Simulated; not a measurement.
# ZrC (NiAs type): from the first guess to the electronic structure, part 2 of 2

Aim: bring ZrC (NiAs type) to zero pressure, then compute its bands, density of states and charges. The start comes from a prototype table, not from a measured structure.

DFT PBEsol, scalar-relativistic, plane waves, PAW. Earlier steps stand in the parts before.

## Step 5: The electronic structure

File input.yaml:

```yaml
crystal:
  lattice:
    - [3.2724941264, 0.0, 0.0]
    - [-1.6362470632, 2.8340630472, 0.0]
    - [0.0, 0.0, 5.7943916587]
  atoms:
    - { symbol: Zr, position: [0.0, 0.0, 0.0] }
    - { symbol: Zr, position: [0.0, 0.0, 0.5] }
    - { symbol: C, position: [0.3333333333, 0.6666666667, 0.25] }
    - { symbol: C, position: [0.6666666667, 0.3333333333, 0.75] }
basis:
  ecutwfc: 420
  ecutrho_ratio: 4
kpoints:
  mp_grid: { grid: [12, 12, 6] }
  band_path:
    path:
      - [[0.0, 0.0, 0.0], [0.5, 0.0, 0.0], [0.33333333, 0.33333333, 0.0], [0.0, 0.0, 0.0], [0.0, 0.0, 0.5], [0.5, 0.0, 0.5], [0.33333333, 0.33333333, 0.5], [0.0, 0.0, 0.5]]
      - [[0.5, 0.0, 0.5], [0.5, 0.0, 0.0]]
      - [[0.33333333, 0.33333333, 0.5], [0.33333333, 0.33333333, 0.0]]
    npoints: 14
hamiltonian:
  xc: pbesol
scf:
  occupations: { method: gaussian, width: 0.05 }
  n_extra_bands: 15
output:
  forces: true
  stress: true
  eigenvalues: true
  populations: true
  dos: { projected: true, de: 0.02, nscf_kmesh: { grid: [18, 18, 9] } }
  bader: false
```

The run is started by

```console
> dft run input.yaml --threads 4 --pin off --max-ram 4096MiB --backend cpu --events-out ev --progress --plain --runs-dir out
```

Standard output:

```text
Warning: RAYON_NUM_THREADS=4 ignored (pool sized by the plan → 4); use --threads N
scf.n_extra_bands = 15 over 16 filled bands (N_el = 32.0): the run solves 31 bands
Engine: dft, aarch64-unknown-linux-gnu
Pseudopotentials: kind: paw
Pseudopotential: Zr, paw, valence charge 12, recommended cutoff 420 eV (normal), Zr.paw
Pseudopotential: C, paw, valence charge 4, recommended cutoff 420 eV (normal), C.paw
Functional definition: PBEsol
  exchange = pbesol_x
  correlation = pbesol_c
Crystal: 4 atoms, lattice volume = 53.740 Å³
Basis set: ecut = 420 eV, 1087 PW (Γ), exchange–correlation on 48×48×80 points (8 copies of the dense FFT grid, shifted against one another)
Bands: 31, of which v1, the nominal top of the filled ones, is band 16 counted from 1 (15 counted from 0)
Symmetry: 24 space group operations
Space group: P63/mmc (ITA 194), of the structure as read, at distance tolerance 3.8e-5 Å
k-points: 76 of 864
Non-local potential: Zr, projectors of the file, l = 0: 3, l = 1: 2, l = 2: 2, l = 3: 2
Non-local potential: C, projectors of the file, l = 0: 2, l = 1: 2, l = 2: 1
PAW form: soft (Blöchl's): semilocal exchange-correlation on the pseudo side does not see the compensation charge
PAW frozen core: Zr, regenerated for the run's functional, and the local potential with it (the file was generated under x = pbe(κ = 0.804, μ = 0.2195149727645171), c = pbe(β = 0.06672455060314922))
PAW frozen core: C, regenerated for the run's functional, and the local potential with it (the file was generated under x = pbe(κ = 0.804, μ = 0.2195149727645171), c = pbe(β = 0.06672455060314922))
PAW one-centre angular grid: Zr, 590 points (default); XC on 64 Gauss nodes
PAW one-centre angular grid: C, 110 points (default); XC on 64 Gauss nodes
Initial density: superposition of atomic densities (neutral atoms: chi_scale 0, normalization atom), corrected by the library's trained network
Initial wavefunctions: pseudopotential atomic-orbital guess
Functional: x = pbesol(κ = 0.804, μ = 0.12345679012345678), c = pbesol(β = 0.046)
SCF iter   1: F=—  HF=-8752.067127 eV  |F-HF|=—  |Δ(HF+E_count)|=         —  Δρ=1.20e-2  dr2=1.12e-1  ethr=1.77e-3  ⟨swp⟩=5.1  Hψ=9437  notcnv=0  defer=172
preconditioner: auto → Kerker (q_TF=auto, 2.502 Å⁻¹)  [metal: Δε(μ)=0.020 eV  Ē_g=11.222 eV  σ=0.050 eV  W_gap=0.21  n_scr=22 (ndim 8)  ℏωp=20.3 eV  f_vac=0.000  D(μ)=1.38/eV (n_scr^D=2)]
SCF iter   2: F=—  HF=-8752.051799 eV  |F-HF|=—  |Δ(HF+E_count)|=   1.53e-2  Δρ=6.90e-3  dr2=3.89e-2  ethr=3.49e-4  ⟨swp⟩=1.0  Hψ=2965  notcnv=0  defer=423
SCF iter   3: F=—  HF=-8752.043893 eV  |F-HF|=—  |Δ(HF+E_count)|=   7.91e-3  Δρ=7.91e-4  dr2=3.01e-4  ethr=1.22e-4  ⟨swp⟩=2.0  Hψ=2728  notcnv=0  defer=465
SCF iter   4: F=—  HF=-8752.043831 eV  |F-HF|=—  |Δ(HF+E_count)|=   6.15e-5  Δρ=1.36e-4  dr2=8.45e-6  ethr=9.41e-7  ⟨swp⟩=2.2  Hψ=2275  notcnv=0  defer=465
SCF iter   5: F=—  HF=-8752.043841 eV  |F-HF|=—  |Δ(HF+E_count)|=   1.00e-5  Δρ=4.13e-5  dr2=7.52e-7  ethr=2.64e-8  ⟨swp⟩=2.4  Hψ=2758  notcnv=0  defer=465
SCF iter   6: F=-8752.043841 eV  HF=-8752.043841 eV  |F-HF|=5.23e-9  |Δ(HF+E_count)|=   8.32e-8  Δρ=6.43e-6  dr2=2.56e-8  ethr=3.13e-10  ⟨swp⟩=8.3  Hψ=11871  notcnv=0
SCF 1 converged in 6 iterations: F = -8752.043841 eV  dr2 = 2.56e-8
NSCF: frozen V_eff on 129 k-points
NSCF: frozen V_eff on 185 k-points
SCF converged after 6 iterations
Free energy (F): -8752.043841 eV
Harris-Foulkes:  -8752.043841 eV  (|F-HF|=5.23e-9)
Internal energy: -8752.042333 eV  (E = F + TS)
E sigma→0 (E₀):  -8752.043087 eV
Entropy (-TS):   -0.001508 eV (-0.377 meV/atom)
Fermi energy:    14.038053 eV
--- Per-component energies (eV) ---
  E_band       = -118.107142
  E_kinetic    = 843.591911
  E_local      = -1264.224661  (includes V_loc(G=0)·N_el)
  E_nonlocal   = 213.071485
  E_hartree    = 382.812827
  E_xc         = -418.611787
  E_vxc        = -502.358154  (∫ρ·V_xc dr)
  E_paw        = -5988.623953  (= ΣΔE_a)
  E_vpaw       = -173.812248  (= ΣTr[D̂ρ^β])
  E_aug_tail   = 0.000059  (compensation charges beyond the density's cutoff)
  E_ewald      = -2520.431856
  E_core_change = 0.373642  (= ΣΔE_core)
  E_smearing   = -0.001508  (= −TS)
  E_closure    = 0.000000  (closes the sum)
  Σ components = -8752.043841   (vs F -8752.043841, Δ=0.00e0)
--- Forces (eV/Å), atoms counted from 1 ---
  atom   1  Zr     0.00000000    -0.00000000    -0.00000000
  atom   2  Zr     0.00000000    -0.00000000     0.00000000
  atom   3  C     -0.00000000    -0.00000000     0.00000000
  atom   4  C      0.00000000     0.00000000     0.00000000
  max |Σ_I F_I| component: 3.70e-17 eV/Å
--- Stress (GPa, compression-positive) ---
        0.014107       0.000000       0.000000
        0.000000       0.014107       0.000000
        0.000000       0.000000       0.019595
  P = ⅓ Tr σ = 0.0159 GPa (0.159 kbar)
--- Band table (eV; the first three rows and the last of 76) ---
  k-point 0: bands = ["-34.0197", "-33.8623", "-12.8084", "-11.8212", "-11.8212", "-11.6744", "-11.6744", "-11.4382", "3.0932", "5.8262", "9.2022", "11.7768", "11.7768", "12.7139", "14.8607", "15.4154", "15.4154", "15.7584", "15.7584", "15.8512", "15.8512", "19.4478", "19.4478", "20.9264", "21.0307", "21.3111", "22.7919", "22.7919", "27.0294", "27.4021", "27.4021"]
  k-point 1: bands = ["-34.0094", "-33.8731", "-12.7246", "-11.8116", "-11.8116", "-11.6844", "-11.6844", "-11.5395", "3.2357", "5.5331", "9.5656", "11.8997", "11.8997", "12.6291", "14.5595", "14.5595", "14.9413", "15.8846", "15.8846", "16.6591", "16.6591", "19.3199", "19.3199", "19.8015", "21.5785", "21.6352", "22.4445", "22.4445", "26.3830", "27.1486", "27.9636"]
  k-point 2: bands = ["-33.9810", "-33.9023", "-12.4907", "-11.8082", "-11.7850", "-11.7850", "-11.7116", "-11.7116", "3.6346", "4.9006", "10.3944", "12.1782", "12.2619", "12.2619", "13.6248", "13.6248", "15.4811", "16.2435", "16.2435", "17.0971", "17.0971", "18.2029", "19.4893", "19.4893", "21.5504", "21.5504", "22.1189", "22.1607", "25.4480", "26.0187", "29.4215"]
  k-point 75: bands = ["-33.8513", "-33.8513", "-12.2492", "-12.2492", "-12.2344", "-12.2344", "-11.9873", "-11.9873", "5.2588", "5.2588", "10.5117", "10.5117", "11.8122", "11.8122", "12.4620", "12.4620", "15.9624", "15.9624", "17.9544", "17.9544", "19.2923", "19.2923", "20.4463", "20.4463", "23.7344", "23.7344", "26.0033", "26.0033", "26.3717", "26.3717", "26.9851"]
--- Löwdin populations: 4 sites ---
  site symbol       q [e]
     0     Zr     11.2060
     1     Zr     11.2060
     2      C      4.7450
     3      C      4.7450
  spilling = 0.003061 (of n_electrons = 32.000000)
```

Run time: 9.4 s. Hardware: 4 threads of an Arm CPU, shared host; peak memory 0.51 GiB.

Result: volume 13.435 Å³/atom, pressure 0.02 GPa, metallic.

Levels next to the Fermi level at the named points, in eV from the Fermi level:

```
point             filled           empty
    Γ  -2.26 -2.26 -1.32  0.82 1.38 1.38
    M  -1.47 -1.12 -0.60  0.52 1.79 4.72
    K  -3.40 -2.10 -2.10  0.23 2.58 3.16
    A  -1.19 -1.19 -1.19  2.60 2.60 2.71
    L  -1.71 -1.32 -1.32  1.03 1.03 5.24
    H  -2.23 -1.58 -1.58  1.92 1.92 3.92
```

Bands that cross the Fermi level on the path (counted from 0), with the number of crossings: 14: 3, 15: 6, 16: 6.

States per cell in windows of 1 eV (zero at the Fermi level), total and by projection:

```
from  to  total  Zr 4d  C 2p
  -7  -6   0.00   0.00  0.00
  -6  -5   0.00   0.00  0.00
  -5  -4   0.50   0.19  0.23
  -4  -3   2.91   1.10  1.47
  -3  -2   2.49   1.07  1.29
  -2  -1   3.76   1.50  2.03
  -1   0   2.25   0.75  1.36
   0   1   1.25   0.68  0.51
   1   2   1.67   1.33  0.26
   2   3   2.04   1.72  0.25
   3   4   2.00   1.49  0.41
   4   5   2.49   1.96  0.39
   5   6   2.85   2.27  0.40
```

Below -7 eV the file holds 3.8 more states, down to its end at -10 eV.

## Step 6: Outcome

What follows sums up all 2 parts. Changes of volume or cell count from the first structure of part 1.

| quantity | value |
| --- | --- |
| space group | P6_3/mmc (No. 194) |
| conventional cell | a = 3.272 Å, b = 3.272 Å, c = 5.794 Å, α = 90.00°, β = 90.00°, γ = 120.00° |
| volume | 13.435 Å³/atom |
| pressure | 0.02 GPa |
| gap | none (metal) |
| states at the Fermi level | 1.4 per eV per cell |

In words: Over the 2 runs shown the cell moved from 12.29 to 13.43 Å³/atom, a change of +9.3 %, where the pressure is zero within 0.02 GPa. The shape changed strongly (edges by -5, -5, +21 %), so the end may no longer be the structure type named at the start. There is no gap at this level of theory; the largest share of the states at the Fermi level is C 2p (56 % of the projected weight, then Zr 4d with 40 %).
